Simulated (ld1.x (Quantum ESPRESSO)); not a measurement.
# An ultrasoft potential for thulium, from input to tests

Task: generate the file, and judge it by its errors in other configurations, its logarithmic derivatives, its ghosts and its cutoff.

Program: ld1.x (Quantum ESPRESSO) 7.5. Reference atom: PBEsol, scalar-relativistic, spherical and spin-unpolarised. All values are calculated.

## 1. Starting point

The settings as typed:

```json
{
 "element": "thulium (Tm, Z = 69)",
 "type": "ultrasoft",
 "frozen core": "[Kr] 4d10",
 "valence charge": "23",
 "reference configuration": "4f13 5s2 5p6 5d0 6s2 6p0",
 "partial waves": "5s (bound): rcut 1.70, rcutus 2.15 bohr; 6s (bound): rcut 1.70, rcutus 2.15 bohr; 5p (bound): rcut 2.10, rcutus 2.20 bohr; 6p (bound, empty): rcut 2.10, rcutus 2.20 bohr; 5d (bound, empty): rcut 2.55, rcutus 2.75 bohr; 5d channel at 0.9 Ry: rcut 2.55, rcutus 2.75 bohr; 4f (bound): rcut 0.70, rcutus 0.85 bohr; 4f channel at 0.4 Ry: rcut 0.70, rcutus 0.85 bohr",
 "local potential": "all-electron potential smoothed inside 0.95 bohr (lloc = -1)",
 "core correction": "not asked for",
 "augmentation charge": "built from norm-conserving waves at rcut, not smoothed further"
}
```

An earlier all-electron run gives the scale for the radii.

All-electron outer shells of the reference configuration (PBEsol, scalar-relativistic, ld1.x):

| shell | level (eV) | outermost node (bohr) | outermost maximum (bohr) |
| --- | --- | --- | --- |
| 4p | -325.97 | 0.26 | 0.49 |
| 4d | -171.48 | 0.24 | 0.50 |
| 5s | -53.42 | 0.59 | 1.10 |
| 5p | -26.94 | 0.64 | 1.26 |
| 6s | -3.89 | 1.49 | 3.33 |
| 4f | -3.14 | – | 0.50 |
| 6p | -1.10 | 1.84 | 4.67 |
| 5d | -0.80 | 0.72 | 2.10 |

## 2. The generation run

The input, Tm.in:

```
 &input
   title='Tm', zed=69., rel=1, dft='PBESOL', iswitch=3,
   config='[Xe] 4f13 5d0 6s2 6p0',
   nld=4, rlderiv=3.00, eminld=-6.0, emaxld=5.0, deld=0.02
 /
 &inputp
   pseudotype=3, tm=.true., lloc=-1, rcloc=0.95,
   nlcc=.false.,
   file_pseudopw='Tm.UPF', file_wfcaegen='ae.wfc', file_wfcncgen='nc.wfc', file_beta='beta', file_chi='chi', file_wfcusgen='us.wfc'
 /
8
5S  1  0   2.00   0.00  1.70  2.15  0.0
6S  2  0   2.00   0.00  1.70  2.15  0.0
5P  2  1   6.00   0.00  2.10  2.20  0.0
6P  3  1   0.00   0.00  2.10  2.20  0.0
5D  3  2   0.00   0.00  2.55  2.75  0.0
5D  3  2   0.00   0.90  2.55  2.75  0.0
4F  4  3  13.00   0.00  0.70  0.85  0.0
4F  4  3   0.00   0.40  0.70  0.85  0.0
 &test
   configts(1)='4f13 5s2 5p6 5d0 6s2 6p0'
 /
```

On the command line:

```bash
$ ld1.x < Tm.in > Tm.out
```

Output in Tm.out (without the banner and most projector matrices):

```text
     Program LD1 v.7.5
     --------------------------- All-electron run ----------------------------

     Tm
     scalar relativistic calculation

     atomic number is 69.00
     dft =PBESOL   lsd =0 sic =0 latt =0  beta=0.20 tr2=1.0E-14
     Exchange-correlation= PBESOL
                           (   1   4  10   8   0   0   0)
     mesh =1269 r(mesh) = 101.07810 a.u. xmin = -7.00 dx = 0.01250
     1 Ry =  13.60569312 eV, c = 137.03599908

     n l     nl                  e(Ry)          e(Ha)          e(eV)
     1 0     1S 1( 2.00)     -4356.1639     -2178.0819    -59268.6290
     2 0     2S 1( 2.00)      -734.9716      -367.4858     -9999.7985
     2 1     2P 1( 6.00)      -648.9680      -324.4840     -8829.6601
     3 0     3S 1( 2.00)      -165.1639       -82.5819     -2247.1691
     3 1     3P 1( 6.00)      -139.1267       -69.5634     -1892.9157
     4 0     4S 1( 2.00)       -32.5141       -16.2571      -442.3770
     4 1     4P 1( 6.00)       -23.9586       -11.9793      -325.9733
     3 2     3D 1(10.00)      -106.9820       -53.4910     -1455.5644
     5 0     5S 1( 2.00)        -3.9264        -1.9632       -53.4213
     5 1     5P 1( 6.00)        -1.9798        -0.9899       -26.9362
     4 2     4D 1(10.00)       -12.6034        -6.3017      -171.4787
     4 3     4F 1(13.00)        -0.2306        -0.1153        -3.1375
     5 2     5D 1( 0.00)        -0.0590        -0.0295        -0.8029
     6 0     6S 1( 2.00)        -0.2860        -0.1430        -3.8919
     6 1     6P 1( 0.00)        -0.0808        -0.0404        -1.0987

     final scf error:  2.8E-15 reached in  34 iterations

     Etot =  -27126.386792 Ry,  -13563.193396 Ha, -369073.294224 eV

     Ekin =   29486.387552 Ry,   14743.193776 Ha,  401182.740335 eV
     Encl =  -66686.233853 Ry,  -33343.116926 Ha, -907312.433327 eV
     Eh   =   10635.161712 Ry,    5317.580856 Ha,  144698.746561 eV
     Exc  =    -561.702202 Ry,    -280.851101 Ha,   -7642.347793 eV

     normalization and overlap integrals

     s(1S/1S) =  1.000000  <r> =   0.0200  <r2> =    0.0005  r(max) =   0.0126
     s(2S/2S) =  1.000000  <r> =   0.0849  <r2> =    0.0085  r(max) =   0.0718
     s(2P/2P) =  1.000000  <r> =   0.0754  <r2> =    0.0069  r(max) =   0.0588
     s(3S/3S) =  1.000000  <r> =   0.2210  <r2> =    0.0558  r(max) =   0.2026
     s(3P/3P) =  1.000000  <r> =   0.2204  <r2> =    0.0563  r(max) =   0.2001
     s(4S/4S) =  1.000000  <r> =   0.4979  <r2> =    0.2800  r(max) =   0.4623
     s(4P/4P) =  1.000000  <r> =   0.5286  <r2> =    0.3180  r(max) =   0.4860
     s(3D/3D) =  1.000000  <r> =   0.1999  <r2> =    0.0469  r(max) =   0.1638
     s(5S/5S) =  1.000000  <r> =   1.2301  <r2> =    1.7066  r(max) =   1.0952
     s(5P/5P) =  1.000000  <r> =   1.4734  <r2> =    2.4817  r(max) =   1.2566
     s(4D/4D) =  1.000000  <r> =   0.5718  <r2> =    0.3798  r(max) =   0.4983
     s(4F/4F) =  1.000001  <r> =   0.8111  <r2> =    0.9287  r(max) =   0.4983
     s(5D/5D) =  1.000000  <r> =   3.7196  <r2> =   18.3534  r(max) =   2.0978
     s(6S/6S) =  1.000000  <r> =   3.9540  <r2> =   17.8552  r(max) =   3.3314
     s(6P/6P) =  1.000000  <r> =   5.8078  <r2> =   39.2421  r(max) =   4.6688

     ------------------------ End of All-electron run ------------------------

     --------------------- Generating US pseudopotential ---------------------

      Generating local potential from pseudized AE potential:
      Matching radius rcloc =   0.9500

      Local pseudo, rcloc= 0.943 Estimated cut-off energy=    28.00 Ry

      Wfc   5S  rcut= 1.718  Using Troullier-Martins method
      Wfc-us  5S rcutus= 2.151  Estimated cut-off energy=    12.13 Ry

      Wfc   6S  rcut= 1.718  Using Troullier-Martins method
      Wfc-us  6S rcutus= 2.151  Estimated cut-off energy=    24.66 Ry

      Wfc   5P  rcut= 2.098  Using Troullier-Martins method
      Wfc-us  5P rcutus= 2.205  Estimated cut-off energy=    17.31 Ry

      Wfc   6P  rcut= 2.098  Using Troullier-Martins method
      Wfc-us  6P rcutus= 2.205  Estimated cut-off energy=    31.30 Ry

      Wfc   5D  rcut= 2.562  Using Troullier-Martins method
      Wfc-us  5D rcutus= 2.762  Estimated cut-off energy=    14.71 Ry

      Wfc   5D  rcut= 2.562  Using Troullier-Martins method
      Wfc-us  5D rcutus= 2.762  Estimated cut-off energy=    63.27 Ry

      Wfc   4F  rcut= 0.698  Using Troullier-Martins method
      Wfc-us  4F rcutus= 0.853  Estimated cut-off energy=   215.15 Ry

      Wfc   4F  rcut= 0.698  Using Troullier-Martins method
      Wfc-us  4F rcutus= 0.853  Estimated cut-off energy=   218.38 Ry

     ------------------- End of pseudopotential generation -------------------

     [... the all-electron block is printed once more ...]


     Computing logarithmic derivative in   2.99566
     Message from routine run_pseudo:
     Warning: convergence not achieved

       Warning: n=3, l=1 expected 1 nodes, found 2
       Setting wfc to zero for this iteration
       (This warning will only be printed once per wavefunction)

       Zero norm: self consistency problem; state:  6 (l=  1, j=0.0)
     Computing logarithmic derivative in   2.99566
     Computing the partial wave expansion
     R is outside the sphere for l=    0 j= 0.00
     R is outside the sphere for l=    0 j= 0.00
     R is outside the sphere for l=    1 j= 0.00
     R is outside the sphere for l=    1 j= 0.00
     R is outside the sphere for l=    2 j= 0.00
     R is outside the sphere for l=    2 j= 0.00
     R is outside the sphere for l=    3 j= 0.00
     R is outside the sphere for l=    3 j= 0.00

     ---------------------- Testing the pseudopotential ----------------------

     Tm
     scalar relativistic calculation

     atomic number is 69.00   valence charge is 23.00
     dft =PBESOL   lsd =0 sic =0 latt =0  beta=0.20 tr2=1.0E-14
     mesh =1269 r(mesh) = 101.07810 xmin = -7.00 dx = 0.01250

     n l     nl             e AE (Ry)        e PS (Ry)    De AE-PS (Ry)
     4 3     4F   1(13.00)       -0.23060       -0.34180        0.11120  !
     1 0     5S   1( 2.00)       -3.92639       -4.02457        0.09818  !
     2 1     5P   1( 6.00)       -1.97978       -2.07395        0.09418  !
     3 2     5D   1( 0.00)       -0.05901       -0.07672        0.01770  !
     2 0     6S   1( 2.00)       -0.28605       -0.26213       -0.02391  !
     3 1     6P   1( 0.00)       -0.08075       -0.08075        0.00000

     eps = 3.0E-10  iter =201

     Etot =  -27126.386792 Ry,  -13563.193396 Ha, -369073.294224 eV
     Etotps =  -435.514254 Ry,    -217.757127 Ha,   -5925.473292 eV

     Ekin =     276.034296 Ry,     138.017148 Ha,    3755.637918 eV
     Encl =   -1229.175295 Ry,    -614.587647 Ha,  -16723.781858 eV
     Ehrt =     422.531184 Ry,     211.265592 Ha,    5748.829624 eV
     Ecxc =     -40.022301 Ry,     -20.011151 Ha,    -544.531149 eV
     Epseu=     135.117863 Ry,      67.558931 Ha,    1838.372173 eV

     ---------------------- End of pseudopotential test ----------------------
```

Run time: 8.1 s. Hardware: 1 thread of Neoverse-V1, shared host. (Generation and the later configuration tests together.)

Partial waves on a coarse radial grid (AE all-electron, PS pseudo):

```
r (bohr)    6s AE    6s PS
   0.138   0.0880   0.1946
   0.275  -0.0469   0.3658
   0.413  -0.1476   0.4978
   0.550  -0.0319   0.5762
   0.688   0.1226   0.5975
   0.825   0.2206   0.5645
   0.963   0.2488   0.4864
   1.100   0.2214   0.3782
   1.238   0.1578   0.2534
   1.375   0.0755   0.1274
   1.513  -0.0147   0.0085
   1.650  -0.1035  -0.0961
   1.788  -0.1873  -0.1864
   1.925  -0.2622  -0.2626
   2.062  -0.3278  -0.3279
   2.200  -0.3842  -0.3842
   2.338  -0.4312  -0.4312
   2.475  -0.4693  -0.4693
   2.613  -0.4997  -0.4997
   2.750  -0.5230  -0.5230
   2.888  -0.5402  -0.5402
   3.025  -0.5518  -0.5518
   3.162  -0.5587  -0.5587
   3.300  -0.5612  -0.5612
   3.438  -0.5600  -0.5600
   3.575  -0.5555  -0.5555
```

[end of part 1 of 2]
